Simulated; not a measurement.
# Ge (ordered beta-tin type): the structure under pressure

Aim: for Ge (ordered beta-tin type), follow the structure under pressure.

Method: DFT LDA, scalar-relativistic, plane waves, PAW.

### 1 The structure to begin with

It takes space group I4_1/amd (No. 141, tetragonal). The conventional cell has a = 5.000 Å, b = 5.000 Å, c = 2.750 Å, α = 90.00°, β = 90.00°, γ = 90.00°. Ge (site symmetry -4m2) is surrounded by 6 Ge at 2.59 to 2.75 Å.

Coordinates:

```cif
data_structure
_symmetry_space_group_name_H-M 'I4_1/amd:1'
_symmetry_Int_Tables_number 141
_cell_length_a 5.0000
_cell_length_b 5.0000
_cell_length_c 2.7500
_cell_angle_alpha 90.000
_cell_angle_beta 90.000
_cell_angle_gamma 90.000
_cell_volume 68.75
loop_
_atom_site_label
_atom_site_type_symbol
_atom_site_symmetry_multiplicity
_atom_site_Wyckoff_symbol
_atom_site_fract_x
_atom_site_fract_y
_atom_site_fract_z
_atom_site_occupancy
Ge1 Ge 4 a 0.00000 0.00000 0.00000 1
```

### 2 Cell and atoms relaxed at 4 GPa

Input file input.yaml:

```yaml
crystal:
  lattice:
    - [-2.5, 2.5, 1.375]
    - [2.5, -2.5, 1.375]
    - [2.5, 2.5, -1.375]
  atoms:
    - { symbol: Ge, position: [0.0, 0.0, 0.0] }
    - { symbol: Ge, position: [0.75, 0.25, 0.5] }
scf:
  occupations: { method: gaussian, width: 0.1 }
output:
  forces: true
  stress: true
  eigenvalues: true
  write_density: true
  write_potential: true
  elf: true
  volumetric_format: npy
hamiltonian:
  xc: lda
basis:
  ecutwfc: 500
kpoints:
  mp_grid: { grid: [18, 18, 18] }
relax:
  f_tol: 0.003
  max_steps: 60
  cell: { stress_tol: 0.02, p_target: 4 }
```

Launch:

```console
dft run input.yaml --threads 1 --pin off --max-ram 4096MiB --backend cpu --events-out ev --progress --plain --runs-dir out
```

The program printed:

```text
Warning: RAYON_NUM_THREADS=1 ignored (pool sized by the plan → 1); use --threads N
Engine: dft, x86_64-unknown-linux-gnu
Pseudopotentials: kind: paw
Pseudopotential: Ge, paw, valence charge 14, recommended cutoff 420 eV (normal), Ge.paw
Functional definition: SPW92
  exchange = slater_x
  correlation = pw_c
Crystal: 2 atoms, lattice volume = 34.375 Å³
Basis set: ecut = 500 eV, 861 PW (Γ)
Bands: 18, of which v1, the nominal top of the filled ones, is band 14 counted from 1 (13 counted from 0)
Symmetry: 16 space group operations
Space group: I41/amd (ITA 141), of the structure as read, at distance tolerance 3.3e-5 Å
k-points: 480 of 5832
Non-local potential: Ge, projectors of the file, l = 0: 2, l = 1: 2, l = 2: 3, l = 3: 1
PAW form: soft (Blöchl's): semilocal exchange-correlation on the pseudo side does not see the compensation charge
PAW frozen core: Ge, regenerated for the run's functional, and the local potential with it (the file was generated under x = pbe(κ = 0.804, μ = 0.2195149727645171), c = pbe(β = 0.06672455060314922))
PAW one-centre angular grid: Ge, 590 points (default); XC on 64 Gauss nodes
Initial density: superposition of atomic densities (neutral atoms: chi_scale 0, normalization atom), corrected by the library's trained network
Initial wavefunctions: pseudopotential atomic-orbital guess
Functional: x = slater, c = lda
SCF iter   1: F=—  HF=-8431.068791 eV  |F-HF|=—  |Δ(HF+E_count)|=         —  Δρ=5.67e-3  dr2=4.67e-3  ethr=1.77e-3  ⟨swp⟩=5.2  Hψ=35792  notcnv=0
preconditioner: auto → Kerker (q_TF=auto, 2.637 Å⁻¹)  [metal: Δε(μ)=0.016 eV  Ē_g=23.920 eV  σ=0.100 eV  W_gap=0.09  n_scr=16 (ndim 8)  ℏωp=33.5 eV  f_vac=0.000  D(μ)=0.68/eV (n_scr^D=4)]
SCF iter   2: F=—  HF=-8431.066265 eV  |F-HF|=—  |Δ(HF+E_count)|=   2.53e-3  Δρ=3.00e-3  dr2=2.09e-3  ethr=1.67e-5  ⟨swp⟩=2.0  Hψ=18940  notcnv=0
SCF iter   3: F=—  HF=-8431.065710 eV  |F-HF|=—  |Δ(HF+E_count)|=   5.55e-4  Δρ=1.31e-3  dr2=4.44e-4  ethr=7.47e-6  ⟨swp⟩=1.0  Hψ=8560  notcnv=0
SCF iter   4: F=—  HF=-8431.065524 eV  |F-HF|=—  |Δ(HF+E_count)|=   1.87e-4  Δρ=2.31e-4  dr2=1.19e-5  ethr=1.58e-6  ⟨swp⟩=2.8  Hψ=14713  notcnv=0
SCF iter   5: F=—  HF=-8431.065520 eV  |F-HF|=—  |Δ(HF+E_count)|=   3.92e-6  Δρ=3.53e-5  dr2=3.07e-7  ethr=4.24e-8  ⟨swp⟩=2.0  Hψ=15259  notcnv=0
SCF iter   6: F=-8431.065520 eV  HF=-8431.065520 eV  |F-HF|=4.73e-9  |Δ(HF+E_count)|=   2.70e-8  Δρ=7.86e-6  dr2=1.30e-8  ethr=3.57e-10  ⟨swp⟩=7.6  Hψ=44865  notcnv=0
SCF 1 converged in 6 iterations: F = -8431.065520 eV  dr2 = 1.30e-8
relax step   1: F+E_penalty+E_count = -8431.06551999 eV  Δ(F+E_penalty+E_count) = +0.000e0 eV  max|allowed force component| = 6.939e-18 eV/Å  Δτ_max = 0.0000 Å  P = +3.732 GPa  Ω = 34.375 Å³  (6 SCF iters, dr2 threshold 1.00e-7 eV, accepted)
Crystal: 2 atoms, lattice volume = 34.265 Å³
Initial density: handed on by an earlier stage of this run
Initial wavefunctions: those handed on with the density
iter 1 solved again at ethr=1.02e-8 eV; its pass at ethr=3.10e-3 eV (dr2=2.86e-6 eV) is discarded
SCF iter   1: F=—  HF=-8431.062858 eV  |F-HF|=—  |Δ(HF+E_count)|=         —  Δρ=1.23e-4  dr2=3.02e-6  ethr=1.02e-8  ⟨swp⟩=2.0  Hψ=45536  notcnv=0
preconditioner: auto → Kerker (q_TF=auto, 2.638 Å⁻¹)  [metal: Δε(μ)=0.016 eV  Ē_g=23.950 eV  σ=0.100 eV  W_gap=0.09  n_scr=16 (ndim 8)  ℏωp=33.6 eV  f_vac=0.000  D(μ)=0.67/eV (n_scr^D=4)]
SCF iter   2: F=—  HF=-8431.062859 eV  |F-HF|=—  |Δ(HF+E_count)|=   2.51e-7  Δρ=7.96e-5  dr2=1.32e-6  ethr=1.02e-8  ⟨swp⟩=1.0  Hψ=8640  notcnv=0
SCF iter   3: F=-8431.062859 eV  HF=-8431.062859 eV  |F-HF|=2.25e-9  |Δ(HF+E_count)|=   1.03e-7  Δρ=6.91e-6  dr2=1.85e-8  ethr=7.14e-10  ⟨swp⟩=6.0  Hψ=47955  notcnv=0
SCF 2 converged in 3 iterations: F = -8431.062859 eV  dr2 = 1.85e-8
relax step   2: F+E_penalty+E_count = -8431.06285878 eV  Δ(F+E_penalty+E_count) = +2.661e-3 eV  max|allowed force component| = 1.908e-17 eV/Å  Δτ_max = 0.0000 Å  P = +4.056 GPa  Ω = 34.265 Å³  energy of the carried Pulay correction = +2.001e-5 eV  (3 SCF iters, dr2 threshold 2.00e-7 eV, accepted)
Crystal: 2 atoms, lattice volume = 34.284 Å³
iter 1 solved again at ethr=2.14e-10 eV; its pass at ethr=3.10e-3 eV (dr2=5.99e-8 eV) is discarded
SCF iter   1: F=—  HF=-8431.063344 eV  |F-HF|=—  |Δ(HF+E_count)|=         —  Δρ=2.01e-5  dr2=9.25e-8  ethr=2.14e-10  ⟨swp⟩=2.6  Hψ=46027  notcnv=0
preconditioner: auto → Kerker (q_TF=auto, 2.638 Å⁻¹)  [metal: Δε(μ)=0.018 eV  Ē_g=23.948 eV  σ=0.100 eV  W_gap=0.10  n_scr=16 (ndim 8)  ℏωp=33.6 eV  f_vac=0.000  D(μ)=0.67/eV (n_scr^D=4)]
SCF iter   2: F=—  HF=-8431.063344 eV  |F-HF|=—  |Δ(HF+E_count)|=   7.73e-9  Δρ=1.27e-5  dr2=3.74e-8  ethr=2.14e-10  ⟨swp⟩=1.5  Hψ=11673  notcnv=0
SCF iter   3: F=-8431.063344 eV  HF=-8431.063344 eV  |F-HF|=2.76e-10  |Δ(HF+E_count)|=   1.04e-9  Δρ=1.25e-6  dr2=5.27e-10  ethr=7.35e-11  ⟨swp⟩=6.1  Hψ=39574  notcnv=0
SCF 3 converged in 3 iterations: F = -8431.063344 eV  dr2 = 5.27e-10
relax step   3: F+E_penalty+E_count = -8431.06334372 eV  Δ(F+E_penalty+E_count) = -4.849e-4 eV  max|allowed force component| = 8.674e-18 eV/Å  Δτ_max = 0.0000 Å  P = +3.999 GPa  Ω = 34.284 Å³  energy of the carried Pulay correction = +1.649e-5 eV  (3 SCF iters, dr2 threshold 2.06e-8 eV, accepted)
Initial wavefunctions: pseudopotential atomic-orbital guess (no wavefunctions were taken with the density)
iter 1 solved again at ethr=9.31e-9 eV; its pass at ethr=3.10e-3 eV (dr2=2.61e-6 eV) is discarded
SCF iter   1: F=—  HF=-8431.063328 eV  |F-HF|=—  |Δ(HF+E_count)|=         —  Δρ=2.34e-6  dr2=6.45e-10  ethr=9.31e-9  ⟨swp⟩=3.0  Hψ=58025  notcnv=0
SCF iter   2: F=—  HF=-8431.063328 eV  |F-HF|=—  |Δ(HF+E_count)|=   3.84e-9  Δρ=1.75e-6  dr2=4.76e-10  ethr=2.30e-12  ⟨swp⟩=2.0  Hψ=15351  notcnv=0
SCF iter   3: F=—  HF=-8431.063328 eV  |F-HF|=—  |Δ(HF+E_count)|=  7.28e-12  Δρ=7.62e-7  dr2=1.27e-10  ethr=1.70e-12  ⟨swp⟩=1.0  Hψ=8640  notcnv=0
SCF iter   4: F=—  HF=-8431.063328 eV  |F-HF|=—  |Δ(HF+E_count)|=  3.82e-11  Δρ=1.34e-7  dr2=6.15e-12  ethr=1.00e-12  ⟨swp⟩=1.0  Hψ=8640  notcnv=0
SCF iter   5: F=-8431.063328 eV  HF=-8431.063328 eV  |F-HF|=1.82e-12  |Δ(HF+E_count)|=  1.82e-12  Δρ=2.18e-8  dr2=1.03e-13  ethr=1.00e-12  ⟨swp⟩=4.6  Hψ=31190  notcnv=0
SCF 4 converged in 5 iterations: F = -8431.063328 eV  dr2 = 1.03e-13
relax step   4: F+E_penalty+E_count = -8431.06332785 eV  Δ(F+E_penalty+E_count) = +1.587e-5 eV  max|allowed force component| = 6.939e-18 eV/Å  Δτ_max = 0.0000 Å  P = +3.999 GPa  Ω = 34.284 Å³  stress off target by 1.82e-2 GPa  SCF on the basis re-selected at this cell (its energy is not comparable with the rows above)  (5 SCF iters)
basis re-selected at this cell: Δ(F+E_penalty+E_count) = +1.587e-5 eV, ΔP = -0.001 GPa vs the last step (what re-selecting the basis moved, of the pressure what is left beyond the Pulay correction that the steps carried, after the strain that the cell walked since its last selection, with what the two solves' SCF thresholds leave and, on support functions, any second-order correction that the steps lacked; it is no measure of the basis error at this ecutwfc). This SCF's stress stands 1.82e-2 GPa from its target on what of the cell is left free (relax.cell.stress_tol is 2.00e-2 GPa) and its largest allowed force component is 6.94e-18 eV/Å (relax.f_tol is 3.00e-3 eV/Å): within both
SCF converged after 5 iterations
Free energy (F): -8431.063328 eV
Harris-Foulkes:  -8431.063328 eV  (|F-HF|=1.82e-12)
Internal energy: -8431.059956 eV  (E = F + TS)
E sigma→0 (E₀):  -8431.061642 eV
Entropy (-TS):   -0.003372 eV (-1.686 meV/atom)
Fermi energy:    12.096635 eV
--- Per-component energies (eV) ---
  E_band       = -201.440002
  E_kinetic    = 225.606715
  E_local      = -4174.441932  (includes V_loc(G=0)·N_el)
  E_nonlocal   = 840.405936
  E_hartree    = 1833.679942
  E_xc         = -152.318283
  E_vxc        = -132.619196  (∫ρ·V_xc dr)
  E_paw        = -3879.235898  (= ΣΔE_a)
  E_vpaw       = -627.751434  (= ΣTr[D̂ρ^β])
  E_aug_tail   = 0.000032  (compensation charges beyond the density's cutoff)
  E_ewald      = -3128.573120
  E_core_change = 3.816652  (= ΣΔE_core)
  E_smearing   = -0.003372  (= −TS)
  E_closure    = 0.000000  (closes the sum)
  Σ components = -8431.063328   (vs F -8431.063328, Δ=0.00e0)
--- Forces (eV/Å), atoms counted from 1 ---
  atom   1  Ge     0.00000000     0.00000000     0.00000000
  atom   2  Ge     0.00000000    -0.00000000     0.00000000
  max |Σ_I F_I| component: 1.39e-17 eV/Å
--- Stress (GPa, compression-positive) ---
        3.989297       0.000000      -0.000000
        0.000000       3.989297      -0.000000
        0.000000       0.000000       4.018210
  P = ⅓ Tr σ = 3.9989 GPa (39.989 kbar)
--- Band table (eV; the first three rows and the last of 480) ---
  k-point 0: bands = ["-12.8328", "-12.7625", "-12.7422", "-12.7247", "-12.6034", "-12.6034", "-12.5948", "-12.5948", "-12.5142", "-12.4328", "-1.9153", "8.3459", "9.6004", "9.6004", "15.3450", "20.2664", "20.2664", "20.5254"]
  k-point 1: bands = ["-12.8307", "-12.7631", "-12.7403", "-12.7262", "-12.6043", "-12.6021", "-12.5941", "-12.5940", "-12.5154", "-12.4350", "-1.8787", "7.8424", "9.6407", "10.0111", "15.5400", "19.6743", "20.0626", "20.6923"]
  k-point 2: bands = ["-12.8247", "-12.7645", "-12.7346", "-12.7300", "-12.6072", "-12.5986", "-12.5922", "-12.5915", "-12.5193", "-12.4414", "-1.7690", "6.9551", "9.7614", "10.6340", "16.1112", "18.7993", "19.5293", "20.5762"]
  k-point 479: bands = ["-12.7728", "-12.7728", "-12.6264", "-12.6264", "-12.6059", "-12.6059", "-12.6001", "-12.6001", "-12.5903", "-12.5903", "2.9847", "2.9847", "5.7093", "5.7093", "18.2449", "18.2449", "24.0890", "24.0890"]
--- Relaxed structure (3 steps of the walk, 3 accepted, 1 SCFs on fresh bases) ---
  F+E_penalty+E_count = -8431.06332785 eV   max|allowed force component| = 6.939e-18 eV/Å   (the final SCF, on the basis selected at the relaxed cell)
  cell:  # Å, volume = 34.2841 Å³
    - [-2.4976358280560866, 2.4976358280560866, 1.373959819427276]
    - [2.4976358280560866, -2.4976358280560866, 1.373959819427276]
    - [2.4976358280560866, 2.4976358280560866, -1.373959819427276]
  atoms:
    - { symbol: Ge, position: [4.839707827317115e-72, 7.523163845262642e-38, 7.523163845262642e-38] }
    - { symbol: Ge, position: [0.75, 0.25, 0.5] }
```

Wall time 89 s (1 thread of Intel Xeon Platinum 8488C (Sapphire Rapids), shared host); peak memory 0.67 GiB.

The steps of the relaxation:

| step | energy from step 1 (eV/cell) | largest force component (eV/Å) | pressure (GPa) | volume (Å³) |
| --- | --- | --- | --- | --- |
| 1 | 0.0000 | 0.0000 | 3.73 | 34.38 |
| 2 | 0.0027 | 0.0000 | 4.06 | 34.26 |
| 3 | 0.0022 | 0.0000 | 4.00 | 34.28 |
| 4 | 0.0022 | 0.0000 | 4.00 | 34.28 |

Step 1 is the start. Step 4 repeats the geometry before it on a plane-wave basis chosen anew for that cell, so its energy need not be comparable with the rows above.

Lengths and angles in the start's conventional setting:

«Before» is this run's own start.

|  | before | after | change |
| --- | --- | --- | --- |
| a (Å) | 5.000 | 4.995 | -0.1 % |
| b (Å) | 5.000 | 4.995 | -0.1 % |
| c (Å) | 2.750 | 2.748 | -0.1 % |
| volume (Å³/atom) | 17.19 | 17.14 | -0.3 % |
| shortest distance (Å) | 2.593 | 2.590 | -0.1 % |
| space group (0.01 Å) | I4_1/amd | I4_1/amd | same |

Forces and stress were held to the start's 16 operations: a distortion of lower symmetry was not tested.

Axes a, b and c in the maps are those of this run's conventional cell (a, b, c = 4.995, 4.995, 2.748 Å).

Density in a lattice plane of the grid's cell (edges 5.00 and 2.75 Å, at 0.000 of the third edge), which holds Ge.

Values in e/Å³, 6 rows by 12 columns:
```
 7.76  2.24  0.53  0.38  0.68  6.00 30.18  6.01  0.68  0.38  0.53  2.21
 0.56  0.42  0.28  0.28  0.63  6.16 30.18  6.15  0.63  0.28  0.28  0.42
 0.28  0.23  0.17  0.17  0.30  0.73  1.29  0.73  0.30  0.17  0.17  0.23
 0.56  0.40  0.22  0.15  0.18  0.27  0.34  0.27  0.18  0.15  0.22  0.40
 7.76  2.20  0.45  0.22  0.21  0.28  0.34  0.28  0.21  0.22  0.45  2.23
56.47 10.21  0.76  0.34  0.38  0.75  1.29  0.75  0.38  0.34  0.76 10.21
```
Columns run along the first of these edges and rows up along the second, over one cell in 12 and 6 even steps from the bottom left corner. Atoms in the plane (fractional): Ge at (0.00, 0.00), Ge at (0.50, 0.75).

ELF in the same plane.

Ten even steps from ' ' (0.02) to '@' (0.61):
```
    ..==##%%@@@@##**==::..::==**##@@@@%%##==..  
..::==**##@@@@%%##==..      ..==##%%@@@@##**--::
==++**##%%@@@@%%**==..      ..==**%%@@@@%%##**++
******####%%%%##**==..      ..==**##%%%%####****
######****++******++--::..::--++******++****####
%%##**++==--==++******++++++******++==--==++**##
####**++==----==++**************++==----==++**##
********++==----==++**######**++==----==++******
==++++****++======++####%%####++======++****++++
..::--++******++****##########****++******++--::
    ..==**##%%%%####**********####%%%%##**==..  
--    ==**%%@@@@%%##**++++++**##%%@@@@%%**==    
```
Columns run along the first of these edges and rows up along the second, over one cell in 24 and 12 even steps from the bottom left corner. Atoms in the plane (fractional): Ge at (0.00, 0.00), Ge at (0.50, 0.75).

Both are smooth fields of the valence electrons: close to the nuclei they are not physical.

Maxima of ELF outside the ion cores: 0.62 on the Ge–Ge line, 1.3 Å from Ge.

(Continued in part 2 of 4.)
